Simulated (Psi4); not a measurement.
**InCl2O (SMILES [O][In]([Cl])[Cl]): U-wB97X-V/def2-SVPD (core potential)**

Aim: the vertical electron affinity of InCl2O at U-wB97X-V/def2-SVPD (core potential), from 2 runs. 

The results are computed with Psi4 1.11.

1 further run of the same task is left out (set aside as unsound or not needed).

### Step 1. The molecule

InCl2O has 4 atoms, charge 0, and is taken as a doublet. As SMILES, `[O][In]([Cl])[Cl]`. Geometry: relaxed at PBE0-D4/def2-TZVP.

Bond lengths: O1–In2 1.989 Å, In2–Cl3 2.293 Å, In2–Cl4 2.293 Å. Angles: O1–In2–Cl3 119.2°, O1–In2–Cl4 119.2°, Cl3–In2–Cl4 121.6°.

### Step 2. A single-point energy at U-wB97X-V/def2-SVPD (core potential)

Contents of cl2ino.xyz:

```xyz
4
Cl2InO
O      0.606300     1.014000     1.667600
In     0.031700     0.016000     0.045400
Cl     0.741600    -2.145000    -0.248200
Cl    -1.324100     1.054700    -1.485200
```

Contents of run_ase.py:

```python
import numpy as np
from ase.calculators.psi4 import Psi4
from ase.io import read

mol = read('cl2ino.xyz')
calc = Psi4(atoms=mol, method='wb97x-v', basis='def2-SVPD', memory='2200MB', num_threads=1, charge=0, multiplicity=2, label='calc', reference='uks')
calc.psi4.set_options({'puream': True, 'e_convergence': 1e-09, 'd_convergence': 1e-08, 'scf_type': 'pk', 'dft_radial_points': 99, 'dft_spherical_points': 590, 'maxiter': 100})
mol.calc = calc

print(f'energy: {mol.get_potential_energy():.6f} eV')
```

Launch:

```bash
$ python run_ase.py
```

calc.dat, shortened:

```text
[...]
    !!!  WARNING: ECP capability is in beta. Please check occupations closely.  !!!
[...]
  Running in c1 symmetry.
[...]
  Nuclear repulsion =  286.555074893542837
[...]
  Multiplicity = 2
[...]
  Nalpha       = 32
  Nbeta        = 31
[...]
    Number of basis functions: 109
[...]
   @UKS iter   1: -1184.60728076977011   -8.72375e-01   8.96815e-03 ADIIS/DIIS
[...]
   @UKS iter  24: -1185.26523362573835   -3.26736e-10   9.51163e-09 DIIS
[...]
   @S^2 Observed:                7.554216986E-01
[...]
    Orbital Energies [Eh]
    ---------------------
    Alpha Occupied:
       1A   -101.519246     2A   -101.519229     3A    -19.304992
       4A     -9.580760     5A     -9.580749     6A     -7.340746
       7A     -7.340731     8A     -7.334260     9A     -7.334250
      10A     -7.333661    11A     -7.333651    12A     -4.866882
      13A     -3.281221    14A     -3.274707    15A     -3.272143
      16A     -1.106850    17A     -0.999551    18A     -0.996877
      19A     -0.964913    20A     -0.962693    21A     -0.948381
      22A     -0.926482    23A     -0.919225    24A     -0.579164
      25A     -0.540676    26A     -0.495843    27A     -0.482163
      28A     -0.477639    29A     -0.455006    30A     -0.448210
      31A     -0.446312    32A     -0.444022
[...]
  @UKS Final Energy: -1185.26523362573835
   => Energetics <=
    Nuclear Repulsion Energy =            286.5550748935428373
    One-Electron Energy =               -2279.1001863510628027
    Two-Electron Energy =                 867.2718940729288306
    DFT Exchange-Correlation Energy =     -60.2456583514962887
    Empirical Dispersion Energy =           0.0000000000000000
    VV10 Nonlocal Energy =                  0.2536421103488996
    Total Energy =                      -1185.2652336257385741
[...]
 Multipole Moments:
 ------------------------------------------------------------------------------------
     Multipole            Electronic (a.u.)      Nuclear  (a.u.)        Total (a.u.)
 ------------------------------------------------------------------------------------
 L = 1.  Multiply by 2.5417464519 to convert [e a0] to [Debye]
 Dipole X            :          4.0878711           -4.1223022           -0.0344311
 Dipole Y            :          7.1057489           -7.1651270           -0.0593780
 Dipole Z            :         11.5493885          -11.6460658           -0.0966773
 Magnitude           :                                                    0.1185654
[...]
```

On the terminal:

```text
energy: -32252.709813 eV
```

It took 2.1 min on 1 thread of Intel Xeon Platinum 8259CL at 2.50GHz (Skylake/Cascade Lake), shared host; peak memory 0.9 GiB.

### Step 3. The singlet anion

cl2ino.xyz is that of step 2.

Contents of cl2ino.py:

```python
import psi4

psi4.set_memory('2200 MB')
psi4.set_num_threads(1)
psi4.core.set_output_file('run.log', False)

with open('cl2ino.xyz') as f:
    atoms = ''.join(f.readlines()[2:])
geom = psi4.geometry('-1 1\n' + atoms + 'symmetry c1')

options = {'basis': 'def2-SVPD', 'puream': True, 'e_convergence': 1e-09, 'd_convergence': 1e-08, 'scf_type': 'pk', 'dft_radial_points': 99, 'dft_spherical_points': 590}
psi4.set_options(options)

e_tot, wfn = psi4.energy('WB97X-V', molecule=geom, return_wfn=True)
print(f'total energy {e_tot:.8f} hartree = {e_tot * 27.211386:.5f} eV')
```

Launch:

```bash
$ python cl2ino.py
```

run.log, shortened:

```text
[...]
    !!!  WARNING: ECP capability is in beta. Please check occupations closely.  !!!
[...]
  Running in c1 symmetry.
[...]
  Nuclear repulsion =  286.555074893542837
[...]
  Multiplicity = 1
[...]
  Nalpha       = 32
  Nbeta        = 32
[...]
    Number of basis functions: 109
[...]
   @RKS iter   1: -1184.88669620398491   -1.15179e+00   9.16117e-03 ADIIS/DIIS
[...]
   @RKS iter  14: -1185.37684934425124   -3.02407e-11   6.86918e-09 DIIS
[...]
    Orbital Energies [Eh]
    ---------------------
    Doubly Occupied:
       1A   -101.341250     2A   -101.341232     3A    -18.973979
       4A     -9.403896     5A     -9.403883     6A     -7.162684
       7A     -7.162666     8A     -7.157962     9A     -7.157950
      10A     -7.157347    11A     -7.157336    12A     -4.639645
      13A     -3.053743    14A     -3.048453    15A     -3.042515
      16A     -0.806455    17A     -0.802241    18A     -0.784414
      19A     -0.739528    20A     -0.733862    21A     -0.725171
      22A     -0.713709    23A     -0.687390    24A     -0.384746
      25A     -0.317575    26A     -0.294791    27A     -0.290218
      28A     -0.281231    29A     -0.275993    30A     -0.187072
      31A     -0.149283    32A     -0.145164
[...]
  @RKS Final Energy: -1185.37684934425124
   => Energetics <=
    Nuclear Repulsion Energy =            286.5550748935428373
    One-Electron Energy =               -2292.3565656825276164
    Two-Electron Energy =                 880.5240960181572518
    DFT Exchange-Correlation Energy =     -60.3549874212936572
    Empirical Dispersion Energy =           0.0000000000000000
    VV10 Nonlocal Energy =                  0.2555328478697514
    Total Energy =                      -1185.3768493442512408
[...]
 Multipole Moments:
 ------------------------------------------------------------------------------------
     Multipole            Electronic (a.u.)      Nuclear  (a.u.)        Total (a.u.)
 ------------------------------------------------------------------------------------
 L = 1.  Multiply by 2.5417464519 to convert [e a0] to [Debye]
 Dipole X            :          3.5350192           -4.1223022           -0.5872830
 Dipole Y            :          6.1454575           -7.1651270           -1.0196695
 Dipole Z            :          9.9884483          -11.6460658           -1.6576175
 Magnitude           :                                                    2.0328116
[...]
```

Standard output:

```text
total energy -1185.37684934 hartree = -32255.74700 eV
```

Run time: 70 s. Hardware: 1 thread of Intel Xeon Platinum 8259CL at 2.50GHz (Skylake/Cascade Lake), shared host; peak memory 0.89 GiB.

### Step 4. Results

Level: U-wB97X-V/def2-SVPD (core potential).

| quantity | value |
| --- | --- |
| doublet InCl2O: total energy | -1185.26523 Eh |
| doublet InCl2O: dipole moment | 0.30 D |
| doublet InCl2O: HOMO energy (highest over α and β) | -11.86 eV |
| doublet InCl2O: LUMO energy (lowest over α and β) | -2.41 eV |
| doublet InCl2O: ⟨S²⟩ | 0.755 |
| singlet anion: total energy | -1185.37685 Eh |
| singlet anion: HOMO energy | -3.95 eV |
| singlet anion: LUMO energy | 3.80 eV |
| singlet anion: HOMO–LUMO gap (to an unbound level, set by the basis) | 7.75 eV |
| vertical electron affinity (to the singlet anion) | 3.037 eV |

In words: At fixed nuclei the extra electron is bound by 3.04 eV (293 kJ/mol).
